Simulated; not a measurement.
# P: a trial structure relaxed

Where does P go from the start given, dhcp type (P6_3/mmc, No. 194)?

Computed with an electronic-structure code (DFT PBEsol, scalar-relativistic, plane waves, PAW, unless a step's input says otherwise).

## 1. The starting structure

It takes space group P6_3/mmc (No. 194, hexagonal). Conventional cell: a = 3.480 Å, b = 3.480 Å, c = 11.225 Å, α = 90.00°, β = 90.00°, γ = 120.00°. P (site symmetry -3m) is surrounded by 12 P at 3.45 to 3.48 Å. Around P (site symmetry -6m2) lie 12 P at 3.45 to 3.48 Å.

Coordinates:

```xyz
4
Lattice="3.4804 0.0000 0.0000 -1.7402 3.0142 0.0000 0.0000 0.0000 11.2251" Properties=species:S:1:pos:R:3 pbc="T T T"
P     0.0000    0.0000    0.0000
P     0.0000    0.0000    5.6126
P     0.0000    2.0094    8.4188
P     1.7402    1.0047    2.8063
```

This is candidate A: dhcp type (P6_3/mmc, No. 194).

## 2. A first look at the start (candidate A)

input.yaml

```yaml
crystal:
  lattice:
    - [3.4804425005, 0.0, 0.0]
    - [-1.7402212502, 3.0141516218, 0.0]
    - [0.0, 0.0, 11.2251140089]
  atoms:
    - { symbol: P, position: [0.0, 0.0, 0.0] }
    - { symbol: P, position: [0.0, 0.0, 0.5] }
    - { symbol: P, position: [0.3333333333, 0.6666666667, 0.75] }
    - { symbol: P, position: [0.6666666667, 0.3333333333, 0.25] }
basis:
  ecutwfc: 420
kpoints:
  mp_grid: { grid: [6, 6, 2] }
hamiltonian:
  xc: pbesol
scf:
  occupations: { method: gaussian, width: 0.1 }
  lower_state_search: "off"
output:
  forces: true
  stress: true
  eigenvalues: true
```

Log, cut to the lines that bear on the results:

```text
Warning: RAYON_NUM_THREADS=1 ignored (pool sized by the plan → 1); use --threads N
[...]
Pseudopotentials: kind: paw
Pseudopotential: P, paw, valence charge 5, recommended cutoff 420 eV (normal), P.paw
Functional definition: PBEsol
[...]
Crystal: 4 atoms, lattice volume = 117.758 Å³
Basis set: ecut = 420 eV, 2299 PW (Γ), exchange–correlation on 48×48×160 points (8 copies of the dense FFT grid, shifted against one another)
Bands: 14, of which v1, the nominal top of the filled ones, is band 10 counted from 1 (9 counted from 0)
Symmetry: 24 space group operations
Space group: P63/mmc (ITA 194), of the structure as read, at distance tolerance 4.9e-5 Å
k-points: 14 of 72
[...]
Free energy (F): -2951.146868 eV
[...]
E sigma→0 (E₀):  -2951.142671 eV
Entropy (-TS):   -0.008395 eV (-2.099 meV/atom)
Fermi energy:    2.648914 eV
[...]
--- Forces (eV/Å), atoms counted from 1 ---
  atom   1  P     -0.00000000    -0.00000000     0.00000000
  atom   2  P      0.00000000    -0.00000000    -0.00000000
  atom   3  P      0.00000000    -0.00000000     0.00000000
  atom   4  P     -0.00000000     0.00000000    -0.00000000
[...]
--- Stress (GPa, compression-positive) ---
      -18.407566      -0.000000      -0.000000
       -0.000000     -18.407566      -0.000000
       -0.000000      -0.000000     -17.274931
  P = ⅓ Tr σ = -18.0300 GPa (-180.300 kbar)
--- Band table (eV; the first three rows and the last of 14) ---
  k-point 0: bands = ["-8.3616", "-7.5815", "-7.5057", "-6.2792", "-0.8968", "1.8876", "1.9243", "4.3196", "4.3196", "4.6277", "4.6277", "4.6982", "4.6982", "5.0595"]
[...]
```

It took 1.4 s on 1 thread of an Arm CPU, shared host; peak memory 0.32 GiB.

From the probe: pressure -18.0 GPa, largest force 0.00 eV/Å, gap on this mesh none (metal). Stress or forces are large, so a loose relaxation on a coarse mesh comes first.

## 3. Coarse relaxation (candidate A)

input.yaml: that of step 2 with these lines changed.

```diff
@@ -23 +23,6 @@
   eigenvalues: true
+relax:
+  adjacent_minimum: "off"
+  f_tol: 0.04
+  max_steps: 70
+  cell: { stress_tol: 0.4 }
```

Log:

```text
Warning: RAYON_NUM_THREADS=1 ignored (pool sized by the plan → 1); use --threads N
Engine: dft, aarch64-unknown-linux-gnu
[... 3 set-up lines as earlier in the session ...]
  exchange = pbesol_x
  correlation = pbesol_c
Crystal: 4 atoms, lattice volume = 117.758 Å³
Basis set: ecut = 420 eV, 2299 PW (Γ), exchange–correlation on 48×48×160 points (8 copies of the dense FFT grid, shifted against one another)
Bands: 14, of which v1, the nominal top of the filled ones, is band 10 counted from 1 (9 counted from 0)
[... 2 set-up lines as earlier in the session ...]
k-points: 14 of 72
Non-local potential: P, projectors of the file, l = 0: 2, l = 1: 2, l = 2: 2
PAW form: soft (Blöchl's): semilocal exchange-correlation on the pseudo side does not see the compensation charge
PAW frozen core: P, regenerated for the run's functional, and the local potential with it (the file was generated under x = pbe(κ = 0.804, μ = 0.2195149727645171), c = pbe(β = 0.06672455060314922))
PAW one-centre angular grid: P, 110 points (default); XC on 64 Gauss nodes
Initial density: superposition of atomic densities (neutral atoms: chi_scale 0, normalization atom), corrected by the library's trained network
Initial wavefunctions: pseudopotential atomic-orbital guess
Functional: x = pbesol(κ = 0.804, μ = 0.12345679012345678), c = pbesol(β = 0.046)
SCF iter   1: F=—  HF=-2951.159162 eV  |F-HF|=—  |Δ(HF+E_count)|=         —  Δρ=4.54e-3  dr2=6.48e-2  ethr=1.77e-3  ⟨swp⟩=7.4  Hψ=1175  notcnv=0
preconditioner: auto → none  [metal: Δε(μ)=0.167 eV  Ē_g=5.505 eV  σ=0.100 eV  W_gap=0.49  n_scr=6 (ndim 8)  ℏωp=15.3 eV  f_vac=0.000  D(μ)=1.39/eV (n_scr^D=4)  sad-step TF]
SCF iter   2: F=—  HF=-2951.152365 eV  |F-HF|=—  |Δ(HF+E_count)|=   6.80e-3  Δρ=3.13e-3  dr2=3.80e-2  ethr=3.24e-4  ⟨swp⟩=1.8  Hψ=361  notcnv=0
SCF iter   3: F=—  HF=-2951.146849 eV  |F-HF|=—  |Δ(HF+E_count)|=   5.52e-3  Δρ=5.27e-4  dr2=1.08e-3  ethr=1.90e-4  ⟨swp⟩=2.5  Hψ=303  notcnv=0
SCF iter   4: F=—  HF=-2951.146851 eV  |F-HF|=—  |Δ(HF+E_count)|=   2.86e-6  Δρ=1.24e-4  dr2=1.50e-5  ethr=5.41e-6  ⟨swp⟩=2.1  Hψ=279  notcnv=0
SCF iter   5: F=—  HF=-2951.146868 eV  |F-HF|=—  |Δ(HF+E_count)|=   1.66e-5  Δρ=2.17e-5  dr2=4.30e-7  ethr=7.48e-8  ⟨swp⟩=2.2  Hψ=335  notcnv=0  defer=2
SCF iter   6: F=-2951.146868 eV  HF=-2951.146868 eV  |F-HF|=1.07e-10  |Δ(HF+E_count)|=   2.53e-7  Δρ=3.43e-6  dr2=1.17e-8  ethr=5.00e-10  ⟨swp⟩=8.8  Hψ=1190  notcnv=0
SCF 1 converged in 6 iterations: F = -2951.146868 eV  dr2 = 1.17e-8
relax step   1: F+E_penalty+E_count = -2951.14686831 eV  Δ(F+E_penalty+E_count) = +0.000e0 eV  max|allowed force component| = 2.313e-17 eV/Å  Δτ_max = 0.0000 Å  P = -18.030 GPa  Ω = 117.758 Å³  (6 SCF iters, dr2 threshold 1.00e-7 eV, accepted)
Crystal: 4 atoms, lattice volume = 101.706 Å³
Basis set: ecut = 420 eV, 2003 PW (Γ), exchange–correlation on 48×48×160 points (8 copies of the dense FFT grid, shifted against one another)
Initial density: handed on by an earlier stage of this run
Initial wavefunctions: those handed on with the density
iter 1 solved again at ethr=5.98e-6 eV; its pass at ethr=3.10e-3 eV (dr2=1.20e-3 eV) is discarded
SCF iter   1: F=—  HF=-2953.049948 eV  |F-HF|=—  |Δ(HF+E_count)|=         —  Δρ=8.31e-4  dr2=1.18e-3  ethr=5.98e-6  ⟨swp⟩=3.0  Hψ=1820  notcnv=0
preconditioner: auto → none  [insulator: Δε(μ)=0.194 eV  Ē_g=5.952 eV  σ=0.100 eV  W_gap=0.51  n_scr=6 (ndim 8)  ℏωp=16.5 eV  f_vac=0.000  D(μ)=1.10/eV (n_scr^D=4)  ε∞_Penn≈8.7]
SCF iter   2: F=—  HF=-2953.049985 eV  |F-HF|=—  |Δ(HF+E_count)|=   3.65e-5  Δρ=3.82e-4  dr2=1.16e-4  ethr=5.91e-6  ⟨swp⟩=1.4  Hψ=214  notcnv=0
SCF iter   3: F=—  HF=-2953.050054 eV  |F-HF|=—  |Δ(HF+E_count)|=   6.92e-5  Δρ=8.64e-5  dr2=3.59e-6  ethr=5.78e-7  ⟨swp⟩=2.7  Hψ=349  notcnv=0
iter 4 did not close the SCF: its close was put off for the readings that it lacked (scf_convergence_deferred on its scf_iter line)
SCF iter   4: F=-2953.050058 eV  HF=-2953.050058 eV  |F-HF|=5.90e-8  |Δ(HF+E_count)|=   4.23e-6  Δρ=9.07e-6  dr2=1.32e-7  ethr=1.80e-8  ⟨swp⟩=2.9  Hψ=335  notcnv=0
iter 5 did not close the SCF: its close was put off for the readings that it lacked (scf_convergence_deferred on its scf_iter line)
SCF iter   5: F=-2953.050058 eV  HF=-2953.050058 eV  |F-HF|=7.64e-11  |Δ(HF+E_count)|=   1.80e-8  Δρ=8.30e-7  dr2=4.87e-10  ethr=6.59e-10  ⟨swp⟩=2.7  Hψ=368  notcnv=0
SCF iter   6: F=-2953.050058 eV  HF=-2953.050058 eV  |F-HF|=1.59e-11  |Δ(HF+E_count)|=  3.59e-11  Δρ=1.95e-7  dr2=4.10e-11  ethr=2.43e-12  ⟨swp⟩=2.1  Hψ=825  notcnv=0
SCF 2 converged in 6 iterations: F = -2953.050058 eV  dr2 = 4.10e-11
relax step   2: F+E_penalty+E_count = -2953.05005820 eV  Δ(F+E_penalty+E_count) = -1.903e0 eV  max|allowed force component| = 4.857e-17 eV/Å  Δτ_max = 0.0000 Å  P = -19.743 GPa  Ω = 101.706 Å³  energy of the carried Pulay correction = +1.803e-3 eV  (6 SCF iters, dr2 threshold 4.00e-7 eV, accepted)
Crystal: 4 atoms, lattice volume = 87.658 Å³
Basis set: ecut = 420 eV, 1679 PW (Γ), exchange–correlation on 48×48×160 points (8 copies of the dense FFT grid, shifted against one another)
iter 1 solved again at ethr=2.47e-6 eV; its pass at ethr=3.10e-3 eV (dr2=4.94e-4 eV) is discarded
SCF iter   1: F=—  HF=-2954.816490 eV  |F-HF|=—  |Δ(HF+E_count)|=         —  Δρ=7.73e-4  dr2=5.06e-4  ethr=2.47e-6  ⟨swp⟩=3.4  Hψ=1890  notcnv=0
preconditioner: auto → none  [insulator: Δε(μ)=0.322 eV  Ē_g=6.518 eV  σ=0.100 eV  W_gap=0.51  n_scr=6 (ndim 8)  ℏωp=17.7 eV  f_vac=0.000  D(μ)=1.02/eV (n_scr^D=4)  ε∞_Penn≈8.4]
SCF iter   2: F=—  HF=-2954.816494 eV  |F-HF|=—  |Δ(HF+E_count)|=   4.06e-6  Δρ=3.73e-4  dr2=7.51e-5  ethr=2.47e-6  ⟨swp⟩=1.6  Hψ=254  notcnv=0
SCF iter   3: F=—  HF=-2954.816528 eV  |F-HF|=—  |Δ(HF+E_count)|=   3.38e-5  Δρ=6.04e-5  dr2=2.44e-6  ethr=3.76e-7  ⟨swp⟩=2.1  Hψ=327  notcnv=0
iter 4 did not close the SCF: its close was put off for the readings that it lacked (scf_convergence_deferred on its scf_iter line)
SCF iter   4: F=-2954.816529 eV  HF=-2954.816529 eV  |F-HF|=2.05e-9  |Δ(HF+E_count)|=   9.97e-7  Δρ=4.27e-6  dr2=1.13e-8  ethr=1.22e-8  ⟨swp⟩=2.1  Hψ=274  notcnv=0
iter 5 did not close the SCF: its close was put off for the readings that it lacked (scf_convergence_deferred on its scf_iter line)
SCF iter   5: F=-2954.816529 eV  HF=-2954.816529 eV  |F-HF|=3.05e-11  |Δ(HF+E_count)|=   9.05e-9  Δρ=9.99e-7  dr2=5.19e-10  ethr=5.67e-11  ⟨swp⟩=2.1  Hψ=327  notcnv=0
SCF iter   6: F=-2954.816529 eV  HF=-2954.816529 eV  |F-HF|=9.09e-12  |Δ(HF+E_count)|=  1.86e-10  Δρ=1.13e-7  dr2=1.62e-11  ethr=2.60e-12  ⟨swp⟩=2.4  Hψ=850  notcnv=0
SCF 3 converged in 6 iterations: F = -2954.816529 eV  dr2 = 1.62e-11
relax step   3: F+E_penalty+E_count = -2954.81652864 eV  Δ(F+E_penalty+E_count) = -1.766e0 eV  max|allowed force component| = 5.089e-17 eV/Å  Δτ_max = 0.0000 Å  P = -19.994 GPa  Ω = 87.658 Å³  energy of the carried Pulay correction = +3.613e-3 eV  (6 SCF iters, dr2 threshold 4.00e-7 eV, accepted)
[... from here on, the SCF cycles and remarks between the steps are left out ...]
relax step   4: F+E_penalty+E_count = -2956.40220730 eV  Δ(F+E_penalty+E_count) = -1.586e0 eV  max|allowed force component| = 5.089e-17 eV/Å  Δτ_max = 0.0000 Å  P = -17.259 GPa  Ω = 74.383 Å³  energy of the carried Pulay correction = +5.566e-3 eV  (6 SCF iters, dr2 threshold 4.00e-7 eV, accepted)
relax step   5: F+E_penalty+E_count = -2957.39047777 eV  Δ(F+E_penalty+E_count) = -9.883e-1 eV  max|allowed force component| = 5.898e-17 eV/Å  Δτ_max = 0.0000 Å  P = -10.836 GPa  Ω = 63.978 Å³  energy of the carried Pulay correction = +7.293e-3 eV  (6 SCF iters, dr2 threshold 4.00e-7 eV, accepted)
relax step   6: F+E_penalty+E_count = -2957.66833227 eV  Δ(F+E_penalty+E_count) = -2.779e-1 eV  max|allowed force component| = 2.544e-17 eV/Å  Δτ_max = 0.0000 Å  P = +1.836 GPa  Ω = 55.396 Å³  energy of the carried Pulay correction = +8.864e-3 eV  (6 SCF iters, dr2 threshold 4.00e-7 eV, accepted)
relax step   7: F+E_penalty+E_count = -2957.68213144 eV  Δ(F+E_penalty+E_count) = -1.380e-2 eV  max|allowed force component| = 9.599e-17 eV/Å  Δτ_max = 0.0000 Å  P = +1.281 GPa  Ω = 55.755 Å³  energy of the carried Pulay correction = +8.795e-3 eV  (6 SCF iters, dr2 threshold 4.00e-7 eV, accepted)
relax step   8: F+E_penalty+E_count = -2957.65319000 eV  Δ(F+E_penalty+E_count) = +2.894e-2 eV  max|allowed force component| = 6.939e-17 eV/Å  Δτ_max = 0.0000 Å  P = -0.792 GPa  Ω = 56.530 Å³  energy of the carried Pulay correction = +8.649e-3 eV  (6 SCF iters, dr2 threshold 4.00e-7 eV, rejected (line search))
relax step   9: F+E_penalty+E_count = -2957.68829418 eV  Δ(F+E_penalty+E_count) = -6.163e-3 eV  max|allowed force component| = 5.423e-17 eV/Å  Δτ_max = 0.0000 Å  P = -0.183 GPa  Ω = 56.473 Å³  energy of the carried Pulay correction = +8.659e-3 eV  (6 SCF iters, accepted)
relax step  10: F+E_penalty+E_count = -2957.68840655 eV  Δ(F+E_penalty+E_count) = -1.124e-4 eV  max|allowed force component| = 5.320e-17 eV/Å  Δτ_max = 0.0000 Å  P = +0.019 GPa  Ω = 56.358 Å³  energy of the carried Pulay correction = +8.681e-3 eV  (6 SCF iters, dr2 threshold 4.00e-7 eV, accepted)
Basis set: ecut = 420 eV, 1129 PW (Γ), exchange–correlation on 36×36×128 points (8 copies of the dense FFT grid, shifted against one another)
Initial wavefunctions: pseudopotential atomic-orbital guess (no wavefunctions were taken with the density)
iter 1 solved again at ethr=4.31e-8 eV; its pass at ethr=3.10e-3 eV (dr2=8.61e-6 eV) is discarded
SCF iter   1: F=—  HF=-2957.686104 eV  |F-HF|=—  |Δ(HF+E_count)|=         —  Δρ=2.11e-4  dr2=1.95e-6  ethr=4.31e-8  ⟨swp⟩=3.4  Hψ=1890  notcnv=0
SCF iter   2: F=—  HF=-2957.686110 eV  |F-HF|=—  |Δ(HF+E_count)|=   5.87e-6  Δρ=1.06e-4  dr2=4.95e-7  ethr=9.76e-9  ⟨swp⟩=1.0  Hψ=196  notcnv=0
iter 3 did not close the SCF: its close was put off for the readings that it lacked (scf_convergence_deferred on its scf_iter line)
SCF iter   3: F=-2957.686113 eV  HF=-2957.686113 eV  |F-HF|=7.82e-11  |Δ(HF+E_count)|=   3.08e-6  Δρ=8.90e-7  dr2=1.06e-10  ethr=2.47e-9  ⟨swp⟩=2.0  Hψ=330  notcnv=0
iter 4 did not close the SCF: its close was put off for the readings that it lacked (scf_convergence_deferred on its scf_iter line)
SCF iter   4: F=-2957.686113 eV  HF=-2957.686113 eV  |F-HF|=4.55e-12  |Δ(HF+E_count)|=  6.64e-11  Δρ=1.89e-7  dr2=4.88e-12  ethr=1.00e-12  ⟨swp⟩=2.1  Hψ=316  notcnv=0
iter 5 did not close the SCF: its close was put off for the readings that it lacked (scf_convergence_deferred on its scf_iter line)
SCF iter   5: F=-2957.686113 eV  HF=-2957.686113 eV  |F-HF|=4.55e-13  |Δ(HF+E_count)|=  3.18e-12  Δρ=8.25e-9  dr2=6.38e-14  ethr=1.00e-12  ⟨swp⟩=1.0  Hψ=196  notcnv=0
iter 6 did not close the SCF: its close was put off for the readings that it lacked (scf_convergence_deferred on its scf_iter line)
SCF iter   6: F=-2957.686113 eV  HF=-2957.686113 eV  |F-HF|=0.00e0  |Δ(HF+E_count)|=    0.00e0  Δρ=1.13e-9  dr2=2.46e-15  ethr=1.00e-12  ⟨swp⟩=1.0  Hψ=196  notcnv=0
SCF iter   7: F=-2957.686113 eV  HF=-2957.686113 eV  |F-HF|=4.55e-13  |Δ(HF+E_count)|=  4.55e-13  Δρ=1.79e-10  dr2=1.92e-17  ethr=1.00e-12  ⟨swp⟩=1.0  Hψ=448  notcnv=0
SCF 11 converged in 7 iterations: F = -2957.686113 eV  dr2 = 1.92e-17
relax step  11: F+E_penalty+E_count = -2957.68611291 eV  Δ(F+E_penalty+E_count) = +2.294e-3 eV  max|allowed force component| = 6.245e-17 eV/Å  Δτ_max = 0.0000 Å  P = -0.008 GPa  Ω = 56.358 Å³  stress off target by 1.22e-1 GPa  SCF on the basis re-selected at this cell (its energy is not comparable with the rows above)  (7 SCF iters)
basis re-selected at this cell: Δ(F+E_penalty+E_count) = +2.294e-3 eV, ΔP = -0.026 GPa vs the last step (what re-selecting the basis moved, of the pressure what is left beyond the Pulay correction that the steps carried, after the strain that the cell walked since its last selection, with what the two solves' SCF thresholds leave and, on support functions, any second-order correction that the steps lacked; it is no measure of the basis error at this ecutwfc). The dense FFT grid was sized anew with the basis: this SCF ran on 18×18×64 points, the steps before it on 24×24×80, so part of this shift can come from that change (see relax.cell in the input reference). This SCF's stress stands 1.22e-1 GPa from its target on what of the cell is left free (relax.cell.stress_tol is 4.00e-1 GPa) and its largest allowed force component is 6.25e-17 eV/Å (relax.f_tol is 4.00e-2 eV/Å): within both
SCF converged after 7 iterations
Free energy (F): -2957.686113 eV
Harris-Foulkes:  -2957.686113 eV  (|F-HF|=4.55e-13)
Internal energy: -2957.680999 eV  (E = F + TS)
E sigma→0 (E₀):  -2957.683556 eV
Entropy (-TS):   -0.005113 eV (-1.278 meV/atom)
Fermi energy:    11.551649 eV
--- Per-component energies (eV) ---
  E_band       = 100.252678
  E_kinetic    = 279.837301
  E_local      = -62.405232  (includes V_loc(G=0)·N_el)
  E_nonlocal   = 135.071488
  E_hartree    = 11.006230
  E_xc         = -244.747270
  E_vxc        = -244.040820  (∫ρ·V_xc dr)
  E_paw        = -2215.923977  (= ΣΔE_a)
  E_vpaw       = -30.222533  (= ΣTr[D̂ρ^β])
  E_aug_tail   = 0.000015  (compensation charges beyond the density's cutoff)
  E_ewald      = -860.703939
  E_core_change = 0.184384  (= ΣΔE_core)
  E_smearing   = -0.005113  (= −TS)
  E_closure    = -0.000000  (closes the sum)
  Σ components = -2957.686113   (vs F -2957.686113, Δ=0.00e0)
--- Forces (eV/Å), atoms counted from 1 ---
  atom   1  P      0.00000000     0.00000000     0.00000000
  atom   2  P      0.00000000    -0.00000000     0.00000000
  atom   3  P      0.00000000    -0.00000000    -0.00000000
  atom   4  P     -0.00000000     0.00000000     0.00000000
  max |Σ_I F_I| component: 1.85e-17 eV/Å
--- Stress (GPa, compression-positive) ---
       -0.072646       0.000000       0.000000
        0.000000      -0.072646      -0.000000
        0.000000      -0.000000       0.122386
  P = ⅓ Tr σ = -0.0076 GPa (-0.076 kbar)
--- Band table (eV; the first three rows and the last of 14) ---
  k-point 0: bands = ["-5.0595", "-3.4184", "-3.3953", "0.3817", "3.1696", "9.9389", "9.9516", "17.2341", "17.2341", "17.8854", "17.8931", "17.8931", "18.0746", "18.0746"]
  k-point 1: bands = ["-4.6430", "-4.6430", "-1.4276", "-1.4276", "5.7384", "5.7384", "14.6198", "14.6198", "17.4407", "17.4407", "17.4407", "17.4407", "18.6325", "18.6325"]
  k-point 2: bands = ["-4.3291", "-2.6936", "-2.6714", "1.0871", "3.8661", "10.5417", "10.5472", "12.5208", "13.8794", "13.9072", "15.2739", "16.2803", "16.5088", "16.5208"]
  k-point 13: bands = ["3.1873", "3.1873", "3.2086", "3.2086", "5.3033", "5.3033", "6.9003", "6.9003", "7.6858", "7.6858", "7.6991", "7.6991", "12.9782", "12.9782"]
--- Relaxed structure (10 steps of the walk, 9 accepted, 1 SCFs on fresh bases) ---
  F+E_penalty+E_count = -2957.68611291 eV   max|allowed force component| = 6.245e-17 eV/Å   (the final SCF, on the basis selected at the relaxed cell)
  cell:  # Å, volume = 56.3578 Å³
    - [2.6692186781080185, -2.213919235608801e-11, -2.5527695737722418e-33]
    - [-1.3346093390348364, 2.311611183508532, 9.605614581681623e-34]
    - [-1.2937863278751094e-32, -2.9404234724434317e-33, 9.133871714100241]
  atoms:
    - { symbol: P, position: [-6.299635192034903e-34, -2.8686755228332546e-34, 7.592900793350028e-36] }
    - { symbol: P, position: [-9.58354163843879e-34, -3.1881567875818762e-34, 0.5] }
    - { symbol: P, position: [0.3333333333333332, 0.6666666666666667, 0.75] }
    - { symbol: P, position: [0.6666666666666666, 0.3333333333333333, 0.25] }
```

Run time: 16 s. Hardware: 1 thread of an Arm CPU, shared host; peak memory 0.34 GiB.

Step by step:

| step | E - E(step 1) (eV/cell) | largest force component (eV/Å) | pressure (GPa) | volume (Å³) |
| --- | --- | --- | --- | --- |
| 1 | 0.0000 | 0.0000 | -18.03 | 117.76 |
| 2 | -1.9032 | 0.0000 | -19.74 | 101.71 |
| 3 | -3.6697 | 0.0000 | -19.99 | 87.66 |
| 4 | -5.2553 | 0.0000 | -17.26 | 74.38 |
| 5 | -6.2436 | 0.0000 | -10.84 | 63.98 |
| 6 | -6.5215 | 0.0000 | 1.84 | 55.40 |
| 7 | -6.5353 | 0.0000 | 1.28 | 55.76 |
| 8 | -6.5063 | 0.0000 | -0.79 | 56.53 |
| 9 | -6.5414 | 0.0000 | -0.18 | 56.47 |
| 10 | -6.5415 | 0.0000 | 0.02 | 56.36 |
| 11 | -6.5392 | 0.0000 | -0.01 | 56.36 |

Step 1 is the start. Step 11 repeats the geometry before it on a plane-wave basis chosen anew for that cell, so its energy need not be comparable with the rows above. The walk judges its steps with a correction for the finite basis (Pulay term) that this column leaves out, so accepted steps can climb here and lower ones be refused.

|  | before | after | change |
| --- | --- | --- | --- |
| a (Å) | 3.480 | 2.669 | -23.3 % |
| b (Å) | 3.480 | 2.669 | -23.3 % |
| c (Å) | 11.225 | 9.134 | -18.6 % |
| volume (Å³/atom) | 29.44 | 14.09 | -52.1 % |
| shortest distance (Å) | 3.452 | 2.669 | -22.7 % |
| space group (0.01 Å) | P6_3/mmc | P6_3/mmc | same |

Forces and stress were held to the start's 24 operations: a distortion of lower symmetry was not tested.

(Continued in part 2 of 3.)
